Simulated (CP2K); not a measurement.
# CH5AlOSi (SMILES [SiH3][Al]1[CH2][O]1): MNDOD

What is the vertical singlet–triplet gap of CH5AlOSi at MNDOD? 

Program for the calculation: CP2K 2026.2.

2 further runs of the same task are left out: 2 set aside as unsound or not needed.

### Step 1. The molecule

The species is CH5AlOSi (9 atoms), meant as a singlet with charge 0. SMILES: `[SiH3][Al]1[CH2][O]1`. Geometry: a GFN2-xTB relaxation, a rough one for these elements and not checked as a minimum.

Bond lengths: Si1–Al2 2.407 Å, Al2–C3 1.913 Å, Al2–O4 1.670 Å, Si1–H5 1.479 Å, Si1–H6 1.478 Å, Si1–H7 1.480 Å, C3–H8 1.092 Å, C3–H9 1.091 Å. Some angles: Si1–Al2–C3 163.8°, Si1–Al2–O4 144.6°, C3–Al2–O4 51.6°, Al2–Si1–H5 112.6°, Al2–Si1–H6 113.1°, Al2–Si1–H7 111.8°, Al2–C3–H8 124.7°, Al2–C3–H9 125.5°, H5–Si1–H6 106.2°, H5–Si1–H7 106.2°. A long bond or contact: C3–O4 1.575 Å.

### Step 2. Energy and gradient at MNDOD

run.inp reads:

```
&GLOBAL
    PROJECT_NAME run
    RUN_TYPE ENERGY_FORCE
    PRINT_LEVEL MEDIUM
&END GLOBAL
&FORCE_EVAL
    METHOD QS
    &DFT
        &QS
            METHOD MNDOD
            EPS_DEFAULT 1.0E-10
            &SE
                &COULOMB
                    CUTOFF [angstrom] 50
                    RC_RANGE [angstrom] 0
                &END COULOMB
                &EXCHANGE
                    CUTOFF [angstrom] 50
                    RC_RANGE [angstrom] 0
                &END EXCHANGE
            &END SE
        &END QS
        &POISSON
            PERIODIC NONE
            POISSON_SOLVER ANALYTIC
        &END POISSON
        &SCF
            SCF_GUESS ATOMIC
            EPS_SCF 1.0E-06
            MAX_SCF 80
            ADDED_MOS 2
            &DIAGONALIZATION
                ALGORITHM STANDARD
            &END DIAGONALIZATION
            &MIXING
                METHOD DIRECT_P_MIXING
                ALPHA 0.4
            &END MIXING
        &END SCF
        &PRINT
            &MOMENTS
                PERIODIC F
                REFERENCE COM
                MAX_MOMENT 1
            &END MOMENTS
            &MO ON
                ENERGIES T
                OCCUPATION_NUMBERS T
                NDIGITS 6
                &EACH
                    QS_SCF 0
                &END EACH
                ADD_LAST NUMERIC
            &END MO
            &HIRSHFELD OFF
            &END HIRSHFELD
        &END PRINT
    &END DFT
    &SUBSYS
        &CELL
            ABC 15.3 16.9 16.4
            PERIODIC NONE
        &END CELL
        &COORD
            Si     7.079985     9.838170     6.919100
            Al     8.003935     8.072000     8.268910
            C      8.430205     6.900870     9.719720
            O      9.013885     6.741430     8.265660
            H      6.018375     9.360660     6.006330
            H      6.476665    10.923640     7.720190
            H      8.108045    10.470800     6.062340
            H      7.896855     5.976360     9.948910
            H      9.281625     7.009620    10.393670
        &END COORD
    &END SUBSYS
    &PRINT
        &FORCES ON
        &END FORCES
    &END PRINT
&END FORCE_EVAL
```

Launch:

```console
$ OMP_NUM_THREADS=1 cp2k.psmp -i run.inp > run.out 2>&1
```

Log (excerpt; [...] marks lines left out):

```text
CP2K| version string:                                       CP2K version 2026.2
[...]
 GLOBAL| Method name                                                        CP2K
[...]
 GLOBAL| Run type                                                   ENERGY_FORCE
[...]
                             - Atoms:                                          9
[...]
                             - Spherical basis functions:                     31
[...]
 Number of electrons:                                                         22
[...]
     1 P_Mix/Diag. 0.40E+00    0.0     0.75808253       -18.4285071104 -1.84E+01
[...]
    16 DIIS/Diag.  0.20E-06    0.0     0.00000090       -24.0458179520 -1.83E-11
  *** SCF run converged in    16 steps ***
  Core-core repulsion energy [eV]:                           1068.02529132843301
  Core Hamiltonian energy [eV]:                             -1027.64549060654258
  Two-electron integral energy [eV]:                        -1389.39956631955874
  Electronic energy [eV]:                                   -1722.34527376632218
  Total energy [eV]:                                         -654.31998243788894
  Atomic reference energy [eV]:                               654.60931754545857
  Heat of formation [kcal/mol]:                                 6.67222661619843
[...]
 SE_DIPOLE| Moment [Debye]          1.28905640      -1.51774609      -0.46610452
 SE_DIPOLE| Derivative [a.u.]       0.00000000       0.00000000       0.00000000
 ENERGY| Total FORCE_EVAL ( QS ) energy [hartree]            -24.045817952042924
 FORCES| Atomic forces [hartree/bohr]
 FORCES|   Atom     x               y               z               |f|
 FORCES|      1 -3.30219334E-03  6.04350435E-03 -2.86273764E-03   7.45812929E-03
 FORCES|      2 -5.27162130E-02  7.40443308E-02 -1.15694357E-02   9.16264911E-02
 FORCES|      3  1.89163349E-02  1.37358705E-03 -6.45755711E-02   6.73031860E-02
 FORCES|      4  2.79190891E-02 -5.00087469E-02  3.18038634E-02   6.55121060E-02
 FORCES|      5  1.61764681E-02  7.39540001E-04  1.57887240E-02   2.26165613E-02
 FORCES|      6  9.99537851E-03 -1.78856694E-02 -6.81789523E-03   2.15937134E-02
 FORCES|      7 -1.06495562E-02 -1.31933270E-02  1.52344701E-02   2.27939905E-02
 FORCES|      8 -1.34810983E-02 -8.51116851E-03  8.32080973E-03   1.79837670E-02
 FORCES|      9  7.14179013E-03  7.39794970E-03  1.46777724E-02   1.79212675E-02
 FORCES| Sum     5.55111512E-17 -9.02056208E-17 -8.32667268E-17
 FORCES| Total atomic force                                       1.34728949E-16
[...]
```

Run time: 0.22 s. Hardware: 1 thread of Arm Neoverse V2, shared host.

### Step 3. The triplet, same level

molecule.inp reads:

```
&GLOBAL
  PROJECT_NAME molecule
  RUN_TYPE ENERGY_FORCE
  PRINT_LEVEL MEDIUM
&END GLOBAL

&FORCE_EVAL
  METHOD Quickstep
  &DFT
    MULTIPLICITY 3
    SPIN_POLARIZED T
    &QS
      METHOD MNDOD
      EPS_DEFAULT 1.0E-10
      &SE
        &COULOMB
          CUTOFF [angstrom] 50
          RC_RANGE [angstrom] 0
        &END COULOMB
        &EXCHANGE
          CUTOFF [angstrom] 50
          RC_RANGE [angstrom] 0
        &END EXCHANGE
      &END SE
    &END QS
    &POISSON
      PERIODIC NONE
      POISSON_SOLVER ANALYTIC
    &END POISSON
    &SCF
      SCF_GUESS ATOMIC
      EPS_SCF 1.0E-06
      MAX_SCF 50
      &OT
        MINIMIZER CG
        PRECONDITIONER FULL_ALL
      &END OT
      &OUTER_SCF
        EPS_SCF 1.0E-06
        MAX_SCF 5
      &END OUTER_SCF
    &END SCF
    ! extra output
    &PRINT
      &MOMENTS
        PERIODIC F
        REFERENCE COM
        MAX_MOMENT 1
      &END MOMENTS
      &MO_CUBES
        NLUMO 1
        NHOMO -1
        WRITE_CUBE F
      &END MO_CUBES
      &HIRSHFELD OFF
      &END HIRSHFELD
    &END PRINT
  &END DFT
  &SUBSYS
    ! box in angstrom
    &CELL
      ABC 15.3 16.9 16.4
      PERIODIC NONE
    &END CELL
    &COORD
      Si     7.079985     9.838170     6.919100
      Al     8.003935     8.072000     8.268910
      C      8.430205     6.900870     9.719720
      O      9.013885     6.741430     8.265660
      H      6.018375     9.360660     6.006330
      H      6.476665    10.923640     7.720190
      H      8.108045    10.470800     6.062340
      H      7.896855     5.976360     9.948910
      H      9.281625     7.009620    10.393670
    &END COORD
  &END SUBSYS
  ! extra output
  &PRINT
    &FORCES ON
    &END FORCES
  &END PRINT
&END FORCE_EVAL
```

Launch:

```console
$ OMP_NUM_THREADS=1 cp2k.psmp -i molecule.inp -o molecule.out
```

Log (excerpt; [...] marks lines left out):

```text
CP2K| version string:                                       CP2K version 2026.2
[...]
 GLOBAL| Method name                                                        CP2K
[...]
 GLOBAL| Run type                                                   ENERGY_FORCE
[...]
                             - Atoms:                                          9
[...]
                             - Spherical basis functions:                     31
[...]
 Number of electrons:                                                         12
[...]
     1 OT CG       0.15E+00    0.0     0.16519020       -19.3578052274 -1.94E+01
[...]
    33 OT CG       0.13E+01    0.0     0.00000097       -23.9391260800 -8.91E-10
  *** SCF run converged in    33 steps ***
  Core-core repulsion energy [eV]:                           1068.02529132843301
  Core Hamiltonian energy [eV]:                             -1014.58844430851241
  Two-electron integral energy [eV]:                        -1409.70719194449134
  Electronic energy [eV]:                                   -1719.44204028075796
  Total energy [eV]:                                         -651.41674895232495
  Atomic reference energy [eV]:                               654.60931754545857
  Heat of formation [kcal/mol]:                                73.62238658166541
[...]
 ENERGY| Total FORCE_EVAL ( QS ) energy [hartree]            -23.939126080400573
 FORCES| Atomic forces [hartree/bohr]
 FORCES|   Atom     x               y               z               |f|
 FORCES|      1 -4.60384556E-04 -2.89870496E-03  5.16351606E-03   5.93938906E-03
 FORCES|      2 -8.87110476E-02  1.54861400E-01 -7.90687549E-02   1.95201360E-01
 FORCES|      3  7.90852279E-02 -7.99345755E-02 -6.28573340E-02   1.28821792E-01
 FORCES|      4  1.84200772E-02 -6.13575971E-02  8.66770590E-02   1.07782032E-01
 FORCES|      5  1.52316855E-02  2.78049176E-03  1.35027602E-02   2.05440967E-02
 FORCES|      6  9.25234137E-03 -1.73803882E-02 -6.90065116E-03   2.08639091E-02
 FORCES|      7 -1.09198597E-02 -1.28318389E-02  1.39310607E-02   2.18626137E-02
 FORCES|      8 -2.51538746E-02 -2.44887381E-03  1.03984401E-02   2.73284091E-02
 FORCES|      9  3.25583440E-03  1.92100869E-02  1.91539040E-02   2.73221510E-02
 FORCES| Sum    -4.16333634E-16 -7.63278329E-17 -2.63677968E-16
 FORCES| Total atomic force                                       4.98683972E-16
[...]
```

Wall time 1.6 s (1 thread of Arm Neoverse V2, shared host).

### Step 4. Summary of results

Level: MNDOD.

| quantity | value |
| --- | --- |
| singlet: total energy | -24.04582 Eh |
| singlet: dipole moment | 2.05 D |
| singlet: HOMO energy | -9.76 eV |
| singlet: LUMO energy | -0.27 eV |
| singlet: HOMO–LUMO gap | 9.49 eV |
| singlet: heat of formation at this unrelaxed shape | 6.7 kcal/mol |
| singlet: largest force on an atom | 4.712 eV/Å |
| triplet: total energy | -23.93913 Eh |
| triplet: dipole moment | 3.74 D |
| triplet: heat of formation at this unrelaxed shape | 73.6 kcal/mol |
| triplet: largest force on an atom | 10.038 eV/Å |
| vertical energy of the triplet above the singlet | 2.903 eV |

At this shape the triplet lies 2.90 eV (280 kJ/mol) above the singlet. The largest force (singlet) is 4.71 eV/Å: the shape isn't a stationary point for this species at this level.
